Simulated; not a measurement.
# TiC3: one candidate structure, part 2 of 4

Where does TiC3 go from the start given, Ni3Sn (D0_19) type (P6_3/mmc, No. 194)?

DFT PBE, scalar-relativistic, plane waves, PAW.

### 3 Rough relaxation on the coarse mesh (candidate A)

input.yaml reads:

```yaml
crystal:
  lattice:
    - [4.7721972099, 0.0, 0.0]
    - [-2.3860986049, 4.1328440156, 0.0]
    - [0.0, 0.0, 3.8304245743]
  atoms:
    - { symbol: Ti, position: [0.3333333333, 0.6666666667, 0.25] }
    - { symbol: Ti, position: [0.6666666667, 0.3333333333, 0.75] }
    - { symbol: C, position: [0.833, 0.666, 0.25] }
    - { symbol: C, position: [0.167, 0.833, 0.75] }
    - { symbol: C, position: [0.334, 0.167, 0.25] }
    - { symbol: C, position: [0.167, 0.334, 0.75] }
    - { symbol: C, position: [0.833, 0.167, 0.25] }
    - { symbol: C, position: [0.666, 0.833, 0.75] }
basis:
  ecutwfc: 420
kpoints:
  mp_grid: { grid: [6, 6, 4] }
hamiltonian:
  xc: pbe
scf:
  occupations: { method: gaussian, width: 0.1 }
  lower_state_search: "off"
output:
  forces: true
  stress: true
  eigenvalues: true
relax:
  adjacent_minimum: "off"
  f_tol: 0.04
  max_steps: 70
  cell: { stress_tol: 0.4 }
```

Started as:

```console
dft run input.yaml --threads 1 --pin off --max-ram 2560MiB --backend cpu --events-out ev --progress --plain --runs-dir out
```

Log:

```text
Warning: RAYON_NUM_THREADS=1 ignored (pool sized by the plan → 1); use --threads N
Engine: dft, x86_64-unknown-linux-gnu
Pseudopotentials: kind: paw
Pseudopotential: Ti, paw, valence charge 12, recommended cutoff 420 eV (normal), Ti.paw
Pseudopotential: C, paw, valence charge 4, recommended cutoff 420 eV (normal), C.paw
Functional definition: PBE
  parameter kappa = 0.804
  parameter beta = 0.06672455060314922
  exchange = pbe_x(kappa = kappa, mu = beta*pi^2/3)
  correlation = pbe_c(beta = beta)
Crystal: 8 atoms, lattice volume = 75.546 Å³
Basis set: ecut = 420 eV, 1471 PW (Γ), exchange–correlation on 64×64×54 points (8 copies of the dense FFT grid, shifted against one another)
Bands: 32, of which v1, the nominal top of the filled ones, is band 24 counted from 1 (23 counted from 0)
Symmetry: 24 space group operations
Space group: P63/mmc (ITA 194), of the structure as read, at distance tolerance 4.2e-5 Å
k-points: 21 of 144
Non-local potential: Ti, projectors of the file, l = 0: 3, l = 1: 2, l = 2: 3, l = 3: 1
Non-local potential: C, projectors of the file, l = 0: 2, l = 1: 2, l = 2: 1
PAW form: soft (Blöchl's): semilocal exchange-correlation on the pseudo side does not see the compensation charge
PAW one-centre angular grid: Ti, 590 points (default); XC on 64 Gauss nodes
PAW one-centre angular grid: C, 110 points (default); XC on 64 Gauss nodes
Initial density: superposition of atomic densities (neutral atoms: chi_scale 0, normalization atom), corrected by the library's trained network
Initial wavefunctions: pseudopotential atomic-orbital guess
Functional: x = pbe(κ = 0.804, μ = 0.2195149727645171), c = pbe(β = 0.06672455060314922)
SCF iter   1: F=—  HF=-6488.187530 eV  |F-HF|=—  |Δ(HF+E_count)|=         —  Δρ=5.70e-3  dr2=1.45e-2  ethr=1.77e-3  ⟨swp⟩=4.0  Hψ=2523  notcnv=0
preconditioner: auto → Kerker (q_TF=auto, 2.530 Å⁻¹)  [metal: Δε(μ)=0.014 eV  Ē_g=7.294 eV  σ=0.100 eV  W_gap=0.08  n_scr=20 (ndim 8)  ℏωp=24.2 eV  f_vac=0.000  D(μ)=4.15/eV (n_scr^D=44)]
SCF iter   2: F=—  HF=-6488.188482 eV  |F-HF|=—  |Δ(HF+E_count)|=   9.51e-4  Δρ=3.12e-3  dr2=3.72e-3  ethr=3.02e-5  ⟨swp⟩=1.3  Hψ=862  notcnv=0
SCF iter   3: F=—  HF=-6488.189447 eV  |F-HF|=—  |Δ(HF+E_count)|=   9.65e-4  Δρ=5.42e-4  dr2=2.20e-4  ethr=7.75e-6  ⟨swp⟩=2.5  Hψ=942  notcnv=0
SCF iter   4: F=—  HF=-6488.189461 eV  |F-HF|=—  |Δ(HF+E_count)|=   1.41e-5  Δρ=1.32e-4  dr2=1.38e-5  ethr=4.58e-7  ⟨swp⟩=2.4  Hψ=855  notcnv=0
SCF iter   5: F=—  HF=-6488.189472 eV  |F-HF|=—  |Δ(HF+E_count)|=   1.06e-5  Δρ=2.93e-5  dr2=8.10e-7  ethr=2.88e-8  ⟨swp⟩=2.0  Hψ=893  notcnv=0
SCF iter   6: F=-6488.189472 eV  HF=-6488.189472 eV  |F-HF|=6.40e-9  |Δ(HF+E_count)|=   1.04e-7  Δρ=6.75e-6  dr2=3.20e-8  ethr=2.08e-10  ⟨swp⟩=7.9  Hψ=2532  notcnv=0
SCF 1 converged in 6 iterations: F = -6488.189472 eV  dr2 = 3.20e-8
relax step   1: F+E_penalty+E_count = -6488.18947184 eV  Δ(F+E_penalty+E_count) = +0.000e0 eV  max|allowed force component| = 5.739e-1 eV/Å  Δτ_max = 0.0000 Å  P = -21.767 GPa  Ω = 75.546 Å³  (6 SCF iters, dr2 threshold 1.00e-7 eV, accepted)
Crystal: 8 atoms, lattice volume = 69.063 Å³
Basis set: ecut = 420 eV, 1351 PW (Γ), exchange–correlation on 64×64×54 points (8 copies of the dense FFT grid, shifted against one another)
Initial density: handed on by an earlier stage of this run
Initial wavefunctions: those handed on with the density
iter 1 solved again at ethr=2.62e-4 eV; its pass at ethr=3.10e-3 eV (dr2=1.26e-1 eV) is discarded
SCF iter   1: F=—  HF=-6489.602158 eV  |F-HF|=—  |Δ(HF+E_count)|=         —  Δρ=1.48e-2  dr2=1.26e-1  ethr=2.62e-4  ⟨swp⟩=1.1  Hψ=3787  notcnv=0
preconditioner: auto → Kerker (q_TF=auto, 2.568 Å⁻¹)  [metal: Δε(μ)=0.045 eV  Ē_g=7.889 eV  σ=0.100 eV  W_gap=0.24  n_scr=20 (ndim 8)  ℏωp=25.3 eV  f_vac=0.000  D(μ)=3.75/eV (n_scr^D=26)]
SCF iter   2: F=—  HF=-6489.574605 eV  |F-HF|=—  |Δ(HF+E_count)|=   2.76e-2  Δρ=8.28e-3  dr2=4.68e-2  ethr=2.62e-4  ⟨swp⟩=1.0  Hψ=672  notcnv=0
SCF iter   3: F=—  HF=-6489.558550 eV  |F-HF|=—  |Δ(HF+E_count)|=   1.61e-2  Δρ=1.32e-3  dr2=8.98e-4  ethr=9.75e-5  ⟨swp⟩=2.4  Hψ=994  notcnv=0
SCF iter   4: F=—  HF=-6489.558591 eV  |F-HF|=—  |Δ(HF+E_count)|=   4.15e-5  Δρ=4.35e-4  dr2=1.10e-4  ethr=1.87e-6  ⟨swp⟩=2.7  Hψ=1163  notcnv=0
SCF iter   5: F=—  HF=-6489.558605 eV  |F-HF|=—  |Δ(HF+E_count)|=   1.38e-5  Δρ=7.83e-5  dr2=3.29e-6  ethr=2.30e-7  ⟨swp⟩=2.2  Hψ=868  notcnv=0
SCF iter   6: F=-6489.558606 eV  HF=-6489.558606 eV  |F-HF|=1.86e-7  |Δ(HF+E_count)|=   6.36e-7  Δρ=1.92e-5  dr2=3.49e-7  ethr=1.67e-9  ⟨swp⟩=6.8  Hψ=2926  notcnv=0
SCF 2 converged in 6 iterations: F = -6489.558606 eV  dr2 = 3.49e-7
relax step   2: F+E_penalty+E_count = -6489.55860571 eV  Δ(F+E_penalty+E_count) = -1.369e0 eV  max|allowed force component| = 1.384e0 eV/Å  Δτ_max = 0.0336 Å  P = -10.147 GPa  Ω = 69.063 Å³  energy of the carried Pulay correction = +1.526e-2 eV  (6 SCF iters, dr2 threshold 8.00e-7 eV, accepted)
Crystal: 8 atoms, lattice volume = 62.836 Å³
Basis set: ecut = 420 eV, 1207 PW (Γ), exchange–correlation on 64×64×54 points (8 copies of the dense FFT grid, shifted against one another)
iter 1 solved again at ethr=8.91e-4 eV; its pass at ethr=3.10e-3 eV (dr2=4.28e-1 eV) is discarded
SCF iter   1: F=—  HF=-6491.472912 eV  |F-HF|=—  |Δ(HF+E_count)|=         —  Δρ=3.08e-2  dr2=4.32e-1  ethr=8.91e-4  ⟨swp⟩=1.2  Hψ=4046  notcnv=0
preconditioner: auto → Kerker (q_TF=auto, 2.609 Å⁻¹)  [metal: Δε(μ)=0.034 eV  Ē_g=8.848 eV  σ=0.100 eV  W_gap=0.19  n_scr=20 (ndim 8)  ℏωp=26.5 eV  f_vac=0.000  D(μ)=5.78/eV (n_scr^D=70)]
SCF iter   2: F=—  HF=-6491.382931 eV  |F-HF|=—  |Δ(HF+E_count)|=   9.00e-2  Δρ=1.54e-2  dr2=1.06e-1  ethr=8.91e-4  ⟨swp⟩=2.0  Hψ=834  notcnv=0
SCF iter   3: F=—  HF=-6491.350257 eV  |F-HF|=—  |Δ(HF+E_count)|=   3.27e-2  Δρ=2.38e-3  dr2=2.82e-3  ethr=2.21e-4  ⟨swp⟩=2.4  Hψ=1127  notcnv=0
SCF iter   4: F=—  HF=-6491.350037 eV  |F-HF|=—  |Δ(HF+E_count)|=   2.20e-4  Δρ=5.40e-4  dr2=1.05e-4  ethr=5.87e-6  ⟨swp⟩=2.4  Hψ=995  notcnv=0
SCF iter   5: F=—  HF=-6491.350049 eV  |F-HF|=—  |Δ(HF+E_count)|=   1.18e-5  Δρ=1.11e-4  dr2=5.29e-6  ethr=2.19e-7  ⟨swp⟩=2.5  Hψ=1091  notcnv=0
SCF iter   6: F=-6491.350050 eV  HF=-6491.350050 eV  |F-HF|=1.01e-7  |Δ(HF+E_count)|=   6.31e-7  Δρ=1.71e-5  dr2=2.13e-7  ethr=1.67e-9  ⟨swp⟩=6.3  Hψ=2914  notcnv=0
SCF 3 converged in 6 iterations: F = -6491.350050 eV  dr2 = 2.13e-7
relax step   3: F+E_penalty+E_count = -6491.35004973 eV  Δ(F+E_penalty+E_count) = -1.791e0 eV  max|allowed force component| = 3.100e0 eV/Å  Δτ_max = 0.1163 Å  P = +7.472 GPa  Ω = 62.836 Å³  energy of the carried Pulay correction = +3.126e-2 eV  (6 SCF iters, dr2 threshold 8.00e-7 eV, accepted)
[... from here on, the SCF cycles and remarks between the steps are left out ...]
relax step   4: F+E_penalty+E_count = -6493.91598277 eV  Δ(F+E_penalty+E_count) = -2.566e0 eV  max|allowed force component| = 1.072e0 eV/Å  Δτ_max = 0.1893 Å  P = +47.190 GPa  Ω = 57.572 Å³  energy of the carried Pulay correction = +4.596e-2 eV  (6 SCF iters, dr2 threshold 8.00e-7 eV, accepted)
relax step   5: F+E_penalty+E_count = -6495.42348241 eV  Δ(F+E_penalty+E_count) = -1.507e0 eV  max|allowed force component| = 3.719e-1 eV/Å  Δτ_max = 0.0607 Å  P = +16.855 GPa  Ω = 64.577 Å³  energy of the carried Pulay correction = +2.664e-2 eV  (7 SCF iters, dr2 threshold 8.00e-7 eV, accepted)
relax step   6: F+E_penalty+E_count = -6496.09787225 eV  Δ(F+E_penalty+E_count) = -6.744e-1 eV  max|allowed force component| = 2.674e-2 eV/Å  Δτ_max = 0.0219 Å  P = +11.260 GPa  Ω = 67.739 Å³  energy of the carried Pulay correction = +1.854e-2 eV  (6 SCF iters, dr2 threshold 8.00e-7 eV, accepted)
relax step   7: F+E_penalty+E_count = -6496.51753109 eV  Δ(F+E_penalty+E_count) = -4.197e-1 eV  max|allowed force component| = 9.734e-1 eV/Å  Δτ_max = 0.0000 Å  P = +3.531 GPa  Ω = 70.925 Å³  energy of the carried Pulay correction = +1.074e-2 eV  (6 SCF iters, dr2 threshold 8.00e-7 eV, accepted)
relax step   8: F+E_penalty+E_count = -6496.75825360 eV  Δ(F+E_penalty+E_count) = -2.407e-1 eV  max|allowed force component| = 2.525e0 eV/Å  Δτ_max = 0.0481 Å  P = +13.967 GPa  Ω = 72.658 Å³  energy of the carried Pulay correction = +6.631e-3 eV  (6 SCF iters, dr2 threshold 8.00e-7 eV, accepted)
relax step   9: F+E_penalty+E_count = -6497.02772513 eV  Δ(F+E_penalty+E_count) = -2.695e-1 eV  max|allowed force component| = 7.541e-1 eV/Å  Δτ_max = 0.0388 Å  P = -2.615 GPa  Ω = 76.196 Å³  energy of the carried Pulay correction = -1.456e-3 eV  (6 SCF iters, dr2 threshold 8.00e-7 eV, accepted)
relax step  10: F+E_penalty+E_count = -6497.05300486 eV  Δ(F+E_penalty+E_count) = -2.528e-2 eV  max|allowed force component| = 7.640e-2 eV/Å  Δτ_max = 0.0126 Å  P = -0.029 GPa  Ω = 76.015 Å³  energy of the carried Pulay correction = -1.051e-3 eV  (6 SCF iters, dr2 threshold 8.00e-7 eV, accepted)
relax step  11: F+E_penalty+E_count = -6497.05336115 eV  Δ(F+E_penalty+E_count) = -3.563e-4 eV  max|allowed force component| = 3.884e-2 eV/Å  Δτ_max = 0.0017 Å  P = +0.436 GPa  Ω = 75.545 Å³  energy of the carried Pulay correction = +3.392e-6 eV  (6 SCF iters, dr2 threshold 8.00e-7 eV, rejected (line search))
relax step  12: F+E_penalty+E_count = -6497.05394539 eV  Δ(F+E_penalty+E_count) = -9.405e-4 eV  max|allowed force component| = 7.337e-4 eV/Å  Δτ_max = 0.0010 Å  P = -0.014 GPa  Ω = 75.866 Å³  energy of the carried Pulay correction = -7.170e-4 eV  (6 SCF iters, accepted)
relax step  13: F+E_penalty+E_count = -6497.39974519 eV  Δ(F+E_penalty+E_count) = -3.458e-1 eV  max|allowed force component| = 2.086e-2 eV/Å  Δτ_max = 0.0000 Å  P = +3.934 GPa  Ω = 75.866 Å³  stress off target by 1.08e1 GPa  SCF on the basis re-selected at this cell (its energy is not comparable with the rows above)  (6 SCF iters)
relax step  14: F+E_penalty+E_count = -6497.47384468 eV  Δ(F+E_penalty+E_count) = -7.410e-2 eV  max|allowed force component| = 7.795e-3 eV/Å  Δτ_max = 0.0007 Å  P = +2.302 GPa  Ω = 77.482 Å³  energy of the carried Pulay correction = -4.593e-3 eV  (6 SCF iters, dr2 threshold 8.00e-7 eV, accepted)
relax step  15: F+E_penalty+E_count = -6497.51025524 eV  Δ(F+E_penalty+E_count) = -3.641e-2 eV  max|allowed force component| = 6.004e-3 eV/Å  Δτ_max = 0.0009 Å  P = +0.444 GPa  Ω = 79.653 Å³  energy of the carried Pulay correction = -1.180e-2 eV  (6 SCF iters, dr2 threshold 8.00e-7 eV, accepted)
relax step  16: F+E_penalty+E_count = -6497.51008810 eV  Δ(F+E_penalty+E_count) = +1.671e-4 eV  max|allowed force component| = 4.233e-4 eV/Å  Δτ_max = 0.0001 Å  P = +0.080 GPa  Ω = 80.097 Å³  energy of the carried Pulay correction = -1.343e-2 eV  (6 SCF iters, dr2 threshold 8.00e-7 eV, accepted)
relax step  17: F+E_penalty+E_count = -6497.52691200 eV  Δ(F+E_penalty+E_count) = -1.682e-2 eV  max|allowed force component| = 1.321e-3 eV/Å  Δτ_max = 0.0000 Å  P = +0.145 GPa  Ω = 80.097 Å³  stress off target by 4.37e-1 GPa  SCF on the basis re-selected at this cell (its energy is not comparable with the rows above)  (6 SCF iters)
relax step  18: F+E_penalty+E_count = -6497.52668722 eV  Δ(F+E_penalty+E_count) = +2.248e-4 eV  max|allowed force component| = 1.223e-3 eV/Å  Δτ_max = 0.0000 Å  P = +0.038 GPa  Ω = 80.300 Å³  energy of the carried Pulay correction = -5.052e-4 eV  (6 SCF iters, dr2 threshold 4.77e-7 eV, accepted)
iter 1 solved again at ethr=9.67e-8 eV; its pass at ethr=3.10e-3 eV (dr2=4.64e-5 eV) is discarded
SCF iter   1: F=—  HF=-6497.526956 eV  |F-HF|=—  |Δ(HF+E_count)|=         —  Δρ=3.19e-5  dr2=3.12e-8  ethr=9.67e-8  ⟨swp⟩=3.1  Hψ=4387  notcnv=0
preconditioner: auto → Resta (q_TF=auto, 2.504 Å⁻¹)  ε∞=8.5  [insulator: Δε(μ)=0.156 eV  Ē_g=8.549 eV  σ=0.100 eV  W_gap=0.67  n_scr=22 (ndim 8)  ℏωp=23.4 eV  f_vac=0.000  D(μ)=0.79/eV (n_scr^D=2)  ε∞_Penn≈8.5]
SCF iter   2: F=—  HF=-6497.526991 eV  |F-HF|=—  |Δ(HF+E_count)|=   3.51e-5  Δρ=1.62e-5  dr2=6.77e-9  ethr=6.50e-11  ⟨swp⟩=3.0  Hψ=1343  notcnv=0
iter 3 did not close the SCF: its close was put off for the readings that it lacked (scf_convergence_deferred on its scf_iter line)
SCF iter   3: F=-6497.526992 eV  HF=-6497.526992 eV  |F-HF|=7.44e-9  |Δ(HF+E_count)|=   1.18e-6  Δρ=1.47e-6  dr2=1.76e-10  ethr=1.41e-11  ⟨swp⟩=2.0  Hψ=1083  notcnv=0
iter 4 did not close the SCF: its close was put off for the readings that it lacked (scf_convergence_deferred on its scf_iter line)
SCF iter   4: F=-6497.526992 eV  HF=-6497.526992 eV  |F-HF|=3.18e-11  |Δ(HF+E_count)|=   7.48e-9  Δρ=2.51e-7  dr2=1.33e-11  ethr=1.00e-12  ⟨swp⟩=2.0  Hψ=890  notcnv=0
iter 5 did not close the SCF: its close was put off for the readings that it lacked (scf_convergence_deferred on its scf_iter line)
SCF iter   5: F=-6497.526992 eV  HF=-6497.526992 eV  |F-HF|=2.73e-12  |Δ(HF+E_count)|=  3.55e-11  Δρ=3.31e-8  dr2=3.55e-13  ethr=1.00e-12  ⟨swp⟩=1.0  Hψ=672  notcnv=0
iter 6 did not close the SCF: its close was put off for the readings that it lacked (scf_convergence_deferred on its scf_iter line)
SCF iter   6: F=-6497.526992 eV  HF=-6497.526992 eV  |F-HF|=9.09e-13  |Δ(HF+E_count)|=  9.09e-13  Δρ=6.80e-9  dr2=1.66e-14  ethr=1.00e-12  ⟨swp⟩=1.0  Hψ=672  notcnv=0
SCF iter   7: F=-6497.526992 eV  HF=-6497.526992 eV  |F-HF|=9.09e-13  |Δ(HF+E_count)|=  9.09e-13  Δρ=1.93e-9  dr2=1.93e-15  ethr=1.00e-12  ⟨swp⟩=1.0  Hψ=1430  notcnv=0
SCF 19 converged in 7 iterations: F = -6497.526992 eV  dr2 = 1.93e-15
relax step  19: F+E_penalty+E_count = -6497.52699206 eV  Δ(F+E_penalty+E_count) = -3.048e-4 eV  max|allowed force component| = 1.184e-3 eV/Å  Δτ_max = 0.0000 Å  P = +0.037 GPa  Ω = 80.300 Å³  stress off target by 4.86e-2 GPa  SCF on the basis re-selected at this cell (its energy is not comparable with the rows above)  (7 SCF iters)
basis re-selected at this cell: Δ(F+E_penalty+E_count) = -3.048e-4 eV, ΔP = -0.001 GPa vs the last step (what re-selecting the basis moved, of the pressure what is left beyond the Pulay correction that the steps carried, after the strain that the cell walked since its last selection, with what the two solves' SCF thresholds leave and, on support functions, any second-order correction that the steps lacked; it is no measure of the basis error at this ecutwfc). This SCF's stress stands 4.86e-2 GPa from its target on what of the cell is left free (relax.cell.stress_tol is 4.00e-1 GPa) and its largest allowed force component is 1.18e-3 eV/Å (relax.f_tol is 4.00e-2 eV/Å): within both
SCF converged after 7 iterations
Free energy (F): -6497.526992 eV
Harris-Foulkes:  -6497.526992 eV  (|F-HF|=9.09e-13)
Internal energy: -6497.523053 eV  (E = F + TS)
E sigma→0 (E₀):  -6497.525022 eV
Entropy (-TS):   -0.003939 eV (-0.492 meV/atom)
Fermi energy:    10.711570 eV
--- Per-component energies (eV) ---
  E_band       = -339.760338
  E_kinetic    = 1072.883305
  E_local      = -2436.474700  (includes V_loc(G=0)·N_el)
  E_nonlocal   = 177.516627
  E_hartree    = 910.537138
  E_xc         = -482.133883
  E_vxc        = -599.635474  (∫ρ·V_xc dr)
  E_paw        = -2685.914284  (= ΣΔE_a)
  E_vpaw       = -375.124735  (= ΣTr[D̂ρ^β])
  E_aug_tail   = 0.000363  (compensation charges beyond the density's cutoff)
  E_ewald      = -3053.937618
  E_smearing   = -0.003939  (= −TS)
  E_closure    = -0.000000  (closes the sum)
  Σ components = -6497.526992   (vs F -6497.526992, Δ=0.00e0)
--- Forces (eV/Å), atoms counted from 1 ---
  atom   1  Ti     0.00000000    -0.00000000     0.00000000
  atom   2  Ti     0.00000000     0.00000000     0.00000000
  atom   3  C     -0.00000000    -0.00118428     0.00000000
  atom   4  C      0.00102561    -0.00059214     0.00000000
  atom   5  C      0.00102561     0.00059214     0.00000000
  atom   6  C      0.00000000     0.00118428     0.00000000
  atom   7  C     -0.00102561     0.00059214     0.00000000
  atom   8  C     -0.00102561    -0.00059214     0.00000000
  max |Σ_I F_I| component: 7.39e-17 eV/Å
--- Stress (GPa, compression-positive) ---
        0.048587       0.000000       0.000000
        0.000000       0.048587       0.000000
        0.000000       0.000000       0.014004
  P = ⅓ Tr σ = 0.0371 GPa (0.371 kbar)
--- Band table (eV; the first three rows and the last of 21) ---
  k-point 0: bands = ["-46.8856", "-46.8766", "-23.3033", "-23.2396", "-23.1088", "-23.1088", "-23.0873", "-23.0873", "-8.7075", "-7.3798", "1.5017", "1.5017", "2.4753", "2.9697", "2.9697", "3.2706", "4.8240", "7.3705", "7.3705", "8.6250", "8.7099", "8.7099", "10.0358", "10.0358", "10.5851", "10.5851", "11.1931", "13.1422", "13.3824", "13.3824", "14.1398", "14.1398"]
  k-point 1: bands = ["-46.8843", "-46.8779", "-23.2942", "-23.2492", "-23.1056", "-23.1056", "-23.0904", "-23.0904", "-8.5444", "-7.6145", "1.6696", "1.6696", "2.6889", "2.6889", "2.9451", "3.3815", "4.9008", "7.4706", "7.4706", "7.5278", "8.3428", "8.3428", "10.5989", "10.5989", "11.0263", "11.0263", "11.4392", "12.4683", "13.2545", "13.2545", "14.0553", "14.0553"]
  k-point 2: bands = ["-46.8811", "-46.8811", "-23.2720", "-23.2720", "-23.0980", "-23.0980", "-23.0980", "-23.0980", "-8.1139", "-8.1139", "2.1265", "2.1265", "2.1265", "2.1265", "3.4901", "3.4901", "5.7291", "5.7291", "7.8069", "7.8069", "7.8069", "7.8069", "11.4082", "11.4082", "11.4082", "11.4082", "11.7868", "11.7868", "13.3248", "13.3248", "13.3248", "13.3248"]
  k-point 20: bands = ["-46.8807", "-46.8807", "-23.2743", "-23.2743", "-23.1131", "-23.1131", "-23.1028", "-23.1028", "-7.8630", "-7.8630", "1.2219", "1.2219", "1.6680", "1.6680", "4.8006", "4.8006", "5.5730", "5.5730", "8.1172", "8.1172", "8.7726", "8.7726", "10.0784", "10.0784", "10.5363", "10.5363", "12.2835", "12.2835", "12.3717", "12.3717", "12.7628", "12.7628"]
--- Relaxed structure (16 steps of the walk, 15 accepted, 3 SCFs on fresh bases) ---
  F+E_penalty+E_count = -6497.52699206 eV   max|allowed force component| = 1.184e-3 eV/Å   (the final SCF, on the basis selected at the relaxed cell)
  cell:  # Å, volume = 80.3002 Å³
    - [4.238853707663836, -2.5641132637455174e-11, 0.0]
    - [-2.1194268538097116, 3.6709549937755583, 0.0]
    - [0.0, 0.0, 5.160469980521302]
  atoms:
    - { symbol: Ti, position: [0.33333333333333326, 0.6666666666666666, 0.24999999999999997] }
    - { symbol: Ti, position: [0.6666666666666665, 0.33333333333333326, 0.7499999999999999] }
    - { symbol: C, position: [0.8867545492120933, 0.7735090984241865, 0.24999999999999997] }
    - { symbol: C, position: [0.11324545078790682, 0.8867545492120931, 0.7499999999999999] }
    - { symbol: C, position: [0.22649090157581364, 0.11324545078790689, 0.24999999999999997] }
    - { symbol: C, position: [0.11324545078790689, 0.22649090157581378, 0.7499999999999999] }
    - { symbol: C, position: [0.886754549212093, 0.11324545078790688, 0.24999999999999997] }
    - { symbol: C, position: [0.7735090984241861, 0.8867545492120931, 0.7499999999999999] }
```

It took 39 s on 1 thread of Intel Xeon 6975P-C (Granite Rapids), shared host; peak memory 0.4 GiB.

Step by step:

```
step  energy from step 1 (eV/cell)  largest force component (eV/Å)  pressure (GPa)  volume (Å³)
   1                        0.0000                          0.5739          -21.77        75.55
   2                       -1.3691                          1.3843          -10.15        69.06
   3                       -3.1606                          3.1005            7.47        62.84
   4                       -5.7265                          1.0723           47.19        57.57
   5                       -7.2340                          0.3719           16.86        64.58
   6                       -7.9084                          0.0267           11.26        67.74
   7                       -8.3281                          0.9734            3.53        70.92
   8                       -8.5688                          2.5251           13.97        72.66
   9                       -8.8383                          0.7541           -2.61        76.20
  10                       -8.8635                          0.0764           -0.03        76.01
  11                       -8.8639                          0.0388            0.44        75.54
  12                       -8.8645                          0.0007           -0.01        75.87
  13                       -9.2103                          0.0209            3.93        75.87
  14                       -9.2844                          0.0078            2.30        77.48
  15                       -9.3208                          0.0060            0.44        79.65
  16                       -9.3206                          0.0004            0.08        80.10
  17                       -9.3374                          0.0013            0.14        80.10
  18                       -9.3372                          0.0012            0.04        80.30
  19                       -9.3375                          0.0012            0.04        80.30
```

Step 1 is the start. Steps 13, 17, 19 each repeat the geometry before them on a plane-wave basis chosen anew, so the energy can jump there without any move. Step 11 was tried and not accepted.

|  | before | after | change |
| --- | --- | --- | --- |
| a (Å) | 4.772 | 4.239 | -11.2 % |
| b (Å) | 4.772 | 4.239 | -11.2 % |
| c (Å) | 3.830 | 5.160 | +34.7 % |
| volume (Å³/atom) | 9.44 | 10.04 | +6.3 % |
| shortest distance (Å) | 2.358 | 1.440 | -38.9 % |
| space group (0.01 Å) | P6_3/mmc | P6_3/mmc | same |

Forces and stress were held to the start's 24 operations: a distortion of lower symmetry was not tested.

(Continued in part 3 of 4.)
